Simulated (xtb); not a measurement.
**C2H2BFZn (SMILES C#C[BH][Zn][F]) at GFN2-xTB**

Aim: the energy change on altering one bond length of C2H2BFZn at GFN2-xTB, from 2 runs. 

Program for the calculation: xtb 6.7.1.

19 further runs of the same task are left out: 19 set aside as unsound or not needed.

### Step 1. The system as given

The species is C2H2BFZn (7 atoms), meant as a singlet with charge 0. SMILES: `C#C[BH][Zn][F]`. The shape comes from GFN2-xTB, which is rough for such elements, and wasn't checked as a minimum.

Bond lengths: C1–C2 1.212 Å, C2–B3 1.480 Å, B3–Zn4 2.015 Å, Zn4–F5 1.741 Å, C1–H6 1.052 Å, B3–H7 1.164 Å. Angles: C1–C2–B3 178.3°, C2–B3–Zn4 110.4°, B3–Zn4–F5 138.4°, C2–C1–H6 179.7°, C2–B3–H7 120.1°, Zn4–B3–H7 129.5°.

### Step 2. Energy and gradient at GFN2-xTB

File coord:

```
$coord angs
     0.2732600     0.1573600     1.8301900  C
     0.3002900    -0.3211100     0.7166100  C
     0.3133700    -0.8703800    -0.6577100  B
    -0.5523700     0.4224300    -1.9383300  Zn
    -1.3640100     1.9616700    -1.8858600  F
     0.2508400     0.5675800     2.7988700  H
     0.7786200    -1.9175500    -0.8637900  H
$end
```

Command:

```bash
$ xtb coord --grad | tee coord.out
```

Standard output:

```text
* xtb version 6.7.1
[...]
          :  # basis functions                  22          :
[...]
          :  # electrons                        22          :
[...]
          :  Hamiltonian                  GFN2-xTB          :
[...]
          :  net charge                          0          :
          :  unpaired electrons                  0          :
[...]
   *** convergence criteria satisfied after 13 iterations ***
[...]
         ::                     SUMMARY                     ::
         :::::::::::::::::::::::::::::::::::::::::::::::::::::
         :: total energy             -11.756205573759 Eh    ::
         :: gradient norm              0.000812667727 Eh/a0 ::
         :: HOMO-LUMO gap              1.852200697290 eV    ::
         ::.................................................::
         :: SCC energy               -11.923431132891 Eh    ::
         :: -> isotropic ES            0.092350311794 Eh    ::
         :: -> anisotropic ES          0.000222481049 Eh    ::
         :: -> anisotropic XC          0.007856197151 Eh    ::
         :: -> dispersion             -0.003267370288 Eh    ::
         :: repulsion energy           0.167225559132 Eh    ::
         :: add. restraining           0.000000000000 Eh    ::
         :: total charge               0.000000000000 e     ::
         :::::::::::::::::::::::::::::::::::::::::::::::::::::
[...]
        11        2.0000           -0.3918913             -10.6639 (HOMO)
        12                         -0.3238241              -8.8117 (LUMO)
[...]
     #   Z          covCN         q      C6AA      α(0)
     1   6 C        1.909    -0.048    32.412     9.194
     2   6 C        1.913    -0.069    32.994     9.276
     3   5 B        2.750     0.218    18.081     7.117
     4  30 Zn       1.603     0.276   121.882    21.566
     5   9 F        0.674    -0.447    14.148     4.440
     6   1 H        0.928     0.101     1.774     2.083
     7   1 H        0.941    -0.030     3.631     2.979
[...]
     #   Z sym  total        # sym  WBO       # sym  WBO       # sym  WBO
 ---------------------------------------------------------------------------
     1   6 C    3.941 --     2 C    2.731     6 H    0.965     3 B    0.144
     2   6 C    3.960 --     1 C    2.731     3 B    1.170
     3   5 B    3.235 --     2 C    1.170     7 H    0.963     4 Zn   0.818
                             1 C    0.144     5 F    0.126
     4  30 Zn   1.749 --     5 F    0.819     3 B    0.818
     5   9 F    0.969 --     4 Zn   0.819     3 B    0.126
     6   1 H    0.990 --     1 C    0.965
     7   1 H    0.999 --     3 B    0.963
 ---------------------------------------------------------------------------
[...]
molecular dipole:
                 x           y           z       tot (Debye)
 q only:        0.932      -1.550       0.633
   full:        0.850      -1.391       0.586       4.402
molecular quadrupole (traceless):
[...]
          | TOTAL ENERGY              -11.756205573759 Eh   |
          | GRADIENT NORM               0.000812667727 Eh/α |
          | HOMO-LUMO GAP               1.852200697290 eV   |
           -------------------------------------------------
[...]
```

Standard error:

```text
normal termination of xtb
```

Wall time 0.029 s (1 thread of Intel Xeon Platinum 8375C at 2.90GHz (Ice Lake), shared host).

### Step 3. The distorted shape at the same level

File in.coord:

```
$coord angs
     0.2712980     0.2397550     2.0363500  C
     0.2983280    -0.2387150     0.9227700  C
     0.3133700    -0.8703800    -0.6577100  B
    -0.5523700     0.4224300    -1.9383300  Zn
    -1.3640100     1.9616700    -1.8858600  F
     0.2488780     0.6499750     3.0050300  H
     0.7786200    -1.9175500    -0.8637900  H
$end
```

Command:

```bash
$ xtb in.coord -c 0 --grad | tee out.txt
```

Standard output:

```text
* xtb version 6.7.1
[...]
          :  # basis functions                  22          :
[...]
          :  # electrons                        22          :
[...]
          :  Hamiltonian                  GFN2-xTB          :
[...]
          :  net charge                          0          :
          :  unpaired electrons                  0          :
[...]
   *** convergence criteria satisfied after 17 iterations ***
[...]
         ::                     SUMMARY                     ::
         :::::::::::::::::::::::::::::::::::::::::::::::::::::
         :: total energy             -11.736455263647 Eh    ::
         :: gradient norm              0.093011368445 Eh/a0 ::
         :: HOMO-LUMO gap              1.929619884231 eV    ::
         ::.................................................::
         :: SCC energy               -11.884818778150 Eh    ::
         :: -> isotropic ES            0.091838376361 Eh    ::
         :: -> anisotropic ES          0.000521831261 Eh    ::
         :: -> anisotropic XC          0.008218234903 Eh    ::
         :: -> dispersion             -0.003171852883 Eh    ::
         :: repulsion energy           0.148363514502 Eh    ::
         :: add. restraining           0.000000000000 Eh    ::
         :: total charge               0.000000000000 e     ::
         :::::::::::::::::::::::::::::::::::::::::::::::::::::
[...]
        11        2.0000           -0.3975642             -10.8183 (HOMO)
        12                         -0.3266520              -8.8887 (LUMO)
[...]
     #   Z          covCN         q      C6AA      α(0)
     1   6 C        1.909    -0.055    32.602     9.221
     2   6 C        1.852    -0.081    33.369     9.331
     3   5 B        2.711     0.234    17.923     7.099
     4  30 Zn       1.581     0.275   121.896    21.567
     5   9 F        0.674    -0.442    14.085     4.431
     6   1 H        0.928     0.098     1.806     2.101
     7   1 H        0.941    -0.028     3.592     2.963
[...]
     #   Z sym  total        # sym  WBO       # sym  WBO       # sym  WBO
 ---------------------------------------------------------------------------
     1   6 C    3.961 --     2 C    2.837     6 H    0.962     3 B    0.106
     2   6 C    3.950 --     1 C    2.837     3 B    1.054
     3   5 B    3.143 --     2 C    1.054     7 H    0.976     4 Zn   0.853
                             5 F    0.135     1 C    0.106
     4  30 Zn   1.772 --     3 B    0.853     5 F    0.828
     5   9 F    0.977 --     4 Zn   0.828     3 B    0.135
     6   1 H    0.990 --     1 C    0.962
     7   1 H    0.999 --     3 B    0.976
 ---------------------------------------------------------------------------
[...]
molecular dipole:
                 x           y           z       tot (Debye)
 q only:        0.922      -1.572       0.524
   full:        0.836      -1.438       0.385       4.341
molecular quadrupole (traceless):
[...]
          | TOTAL ENERGY              -11.736455263647 Eh   |
          | GRADIENT NORM               0.093011368445 Eh/α |
          | HOMO-LUMO GAP               1.929619884231 eV   |
           -------------------------------------------------
[...]
```

Standard error:

```text
normal termination of xtb
```

Wall time 0.029 s (1 thread of Intel Xeon Platinum 8375C at 2.90GHz (Ice Lake), shared host).

### Step 4. What came out

Level: GFN2-xTB.

| quantity | value |
| --- | --- |
| first shape: total energy | -11.75621 Eh |
| first shape: dipole moment | 4.40 D |
| first shape: HOMO energy | -10.66 eV |
| first shape: LUMO energy | -8.81 eV |
| first shape: HOMO–LUMO gap | 1.85 eV |
| first shape: dispersion energy | -8.58 kJ/mol |
| first shape: largest force on an atom | 0.029 eV/Å |
| first shape: mean polarisability (D4 model) | 56.7 bohr³ |
| distorted shape: total energy | -11.73646 Eh |
| distorted shape: dipole moment | 4.34 D |
| distorted shape: HOMO energy | -10.82 eV |
| distorted shape: LUMO energy | -8.89 eV |
| distorted shape: HOMO–LUMO gap | 1.93 eV |
| distorted shape: dispersion energy | -8.33 kJ/mol |
| distorted shape: largest force on an atom | 3.596 eV/Å |
| distorted shape: mean polarisability (D4 model) | 56.7 bohr³ |
| energy change with the C2–B3 bond stretched from 1.480 to 1.702 Å | 0.537 eV |

With the C2–B3 bond stretched from 1.480 to 1.702 Å the energy rises by 0.54 eV (12.4 kcal/mol). Mulliken charges (first shape) run from -0.45 on F5 to +0.28 on Zn4. Mulliken charges (distorted shape) run from -0.44 on F5 to +0.27 on Zn4.
